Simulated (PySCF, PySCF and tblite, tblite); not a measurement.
# C₂H₈F₄O₄Si₃: conformers and averaged spectra, part 4 of 4

PySCF and tblite. Atoms count from 0.

## 8. Averages: properties at PBE0/6-31G*

Job settings and geometry (Å):

```
{"job": {"study": "conf", "smiles": "C[Si](C)(O)O[Si](F)(F)O[Si](O)(F)F", "search": {"seed": 8940, "n_embed": 200, "ff_keep": 30, "window": 3.0, "nmax": 10, "temps": [250, 273.15, 298.15, 323.15, 373.15], "t_ref": 298.15, "order": 0.002}, "level": {"nmr": {"xc": "PBE0", "basis": "6-31G*"}}, "kind": "conf"}, "charge": 0, "multiplicity": 1}
C      0.148807    -0.632642     1.841470
Si    -0.586664    -1.250117     0.203135
C     -0.700020    -3.123666    -0.013595
O     -2.061271    -0.661869    -0.105163
O      0.474181    -0.755812    -0.992684
Si     1.170742     0.417308    -1.770553
F      2.699670     0.532303    -1.342348
F      1.148166     0.187379    -3.333323
O      0.523327     1.871906    -1.528783
Si    -0.045610     2.790196    -0.358225
O      0.803265     2.854629     0.991938
F     -0.286743     4.213859    -1.010188
F     -1.476955     2.266722     0.095461
H     -0.417011    -0.999493     2.692081
H      0.138009     0.453684     1.886779
H      1.177531    -0.954811     1.968546
H      0.276175    -3.592467     0.052158
H     -1.333217    -3.560724     0.750090
H     -1.124736    -3.376607    -0.979834
H     -2.269794     0.270408    -0.062650
H      1.733228     3.066757     1.015214
```

Standard output:

```text
conformer  sym    E(xTB)   E(DFT)   G(298.15 K)  weight  dipole/D
    1     C1      0.062    0.853    0.559   0.1913    3.416
    2     C1      0.000    0.000    0.000   0.4911    2.984
    3     C1      0.292    0.431    0.301   0.2956    3.920
    4     C1      2.151    2.885    1.840   0.0220    3.447

mean shielding (ppm) by class
class atoms           250 K   273.15 K   298.15 K   323.15 K   373.15 K
  0 C  0,2          195.046    195.039     195.03    195.021    195.003
  1 Si 1            416.794    416.781    416.764    416.745    416.704
  2 O  3            277.286    277.365    277.447    277.525    277.675
  3 O  4            248.404    248.454    248.505    248.552    248.635
  4 Si 5            500.578     500.61    500.639    500.661    500.694
  5 F  6,7          344.962    344.961    344.961    344.961    344.965
  6 O  8            267.609    267.837    268.054    268.247    268.573
  7 Si 9            494.412    494.427    494.441    494.453    494.471
  8 O  10           300.174    300.268    300.356    300.433    300.556
  9 F  11,12        346.075     345.93    345.786    345.653    345.415
 10 H  13,14,15      32.302     32.301     32.301     32.301       32.3
 11 H  19            29.456      29.46     29.466     29.472     29.486
 12 H  20             30.04     30.039     30.037     30.036     30.033
```

Wall time 4.2 min (1 thread of Arm Neoverse V2, shared host). This counts the runs that the step sums up.

The search (ETKDG and KDG, MMFF94s, GFN2-xTB) embedded 200 structures, kept 21 distinct ones after the force field and 6 after xTB; 4 were carried on (window 3.0 kcal/mol at the search's own energies). Energies: PBE0/6-31G* with D3(BJ).

The conformers at 298 K:

| no. | group | mirror pair | ΔE xTB | ΔE DFT | ΔG | weight (%) | μ (D) | O4–Si1–O3–H19 (°) | O3–Si1–O4–Si5 (°) | Si1–O4–Si5–F6 (°) | F6–Si5–O8–Si9 (°) | A, B, C (GHz) |
| --- | --- | --- | --- | --- | --- | --- | --- | --- | --- | --- | --- | --- |
| 1 | C1 | yes | 0.06 | 0.85 | 0.56 | 19.1 | 3.42 | 58 | -66 | 139 | -143 | 0.68, 0.44, 0.34 |
| 2 | C1 | yes | 0.00 | 0.00 | 0.00 | 49.1 | 2.98 | -68 | 59 | 107 | -79 | 0.69, 0.44, 0.34 |
| 3 | C1 | yes | 0.29 | 0.43 | 0.30 | 29.6 | 3.92 | -57 | 70 | 98 | -91 | 0.69, 0.44, 0.34 |
| 4 | C1 | yes | 2.15 | 2.88 | 1.84 | 2.2 | 3.45 | 36 | 38 | 178 | -158 | 0.71, 0.42, 0.33 |

Energies in kcal/mol. ΔG holds xTB vibrations and rotation, symmetry numbers and mirror pairs.

Weights (%) by temperature:

| no. | 250 K | 273 K | 298 K | 323 K | 373 K |
| --- | --- | --- | --- | --- | --- |
| 2 | 54.2 | 51.6 | 49.1 | 46.9 | 43.3 |
| 3 | 28.7 | 29.2 | 29.6 | 29.7 | 29.8 |
| 1 | 16.1 | 17.6 | 19.1 | 20.4 | 22.4 |
| 4 | 1.1 | 1.6 | 2.2 | 2.9 | 4.5 |

How the weights hang on the way they are made:

| scheme | 2 | 3 | 1 | 4 | mean μ (D) |
| --- | --- | --- | --- | --- | --- |
| DFT free energy | 49 | 30 | 19 | 2 | 3.35 |
| DFT energy, symmetry counted | 58 | 28 | 14 | 0 | 3.31 |
| DFT energy alone | 58 | 28 | 14 | 0 | 3.31 |
| xTB energy, symmetry counted | 39 | 24 | 35 | 1 | 3.37 |
| xTB free energy | 29 | 22 | 44 | 5 | 3.40 |
| lowest conformer only | 100 | 0 | 0 | 0 | 2.98 |
| equal weights | 25 | 25 | 25 | 25 | 3.44 |
| conformers found from three starts alone | 0 | 0 | 0 | 100 | 3.45 |

Shifts against references run at the same level (²⁹Si TMS 415.5, ¹H TMS 32.41, ¹⁷O H2O 326.0, ¹⁹F CFCl3 192.5, ¹³C TMS 196.4 ppm of shielding), by class of atoms, at 298 K:

```csv
atoms,environment,no. 2,no. 3,no. 1,average
"C0, C2",methyl carbon bonded to Si,1.3,1.5,1.3,1.4
H19,hydrogen on an oxygen bonded to Si,2.96,2.99,2.95,2.95
H20,hydrogen on an oxygen bonded to Si,2.34,2.42,2.39,2.38
"H13, H14, H15 and 3 more",hydrogen on a methyl carbon bonded to Si,0.11,0.13,0.09,0.11
Si1,"silicon bonded to 2 C, 2 O",-1.4,-1.2,-1.4,-1.3
Si9,"silicon bonded to 2 F, 2 O",-78.6,-79.2,-79.3,-79.0
Si5,"silicon bonded to 2 F, 2 O",-84.6,-85.4,-86.4,-85.2
O4,oxygen bonded to 2 Si,78.1,77.4,75.9,77.5
O8,oxygen bonded to 2 Si,62.2,54.3,53.0,57.9
O3,"oxygen bonded to Si, H",49.7,47.7,47.3,48.5
O10,"oxygen bonded to Si, H",27.1,25.5,22.0,25.6
"F6, F7",fluorine bonded to Si,-152.5,-152.2,-152.5,-152.4
"F11, F12",fluorine bonded to Si,-155.8,-151.2,-150.6,-153.2
```

Effective distances for nuclear Overhauser effects, ⟨r⁻⁶⟩^(−1/6) over all pairs of two classes (Å): H13···H19 3.73; H13···H20 4.22.

## 9. Results

What follows sums up all 4 parts.

```
                               quantity                                                value
                             conformers  4; the first in weight is no. 2 (C1), 49 % at 298 K
                root-mean-square dipole                                               3.38 D
      averaged ¹³C shifts (PBE0/6-31G*)                                              1.4 ppm
       averaged ¹H shifts (PBE0/6-31G*)                                 2.95, 2.38, 0.11 ppm
      averaged ¹⁹F shifts (PBE0/6-31G*)                                   -152.4, -153.2 ppm
stages that failed or stayed incomplete                                                    1
```

**Reading.** Conformer 2 leads with 49 % at 298 K, and its share goes from 54 % at 250 K to 43 % at 373 K. Among conformers over 5 %, H20 differs by 0.08 ppm, while the average moves by 0.01 ppm from 250 to 373 K. Protons on O, N, S or Se exchange and bind to solvent, so their values hold for the lone molecule only. One geometry did not fully converge.
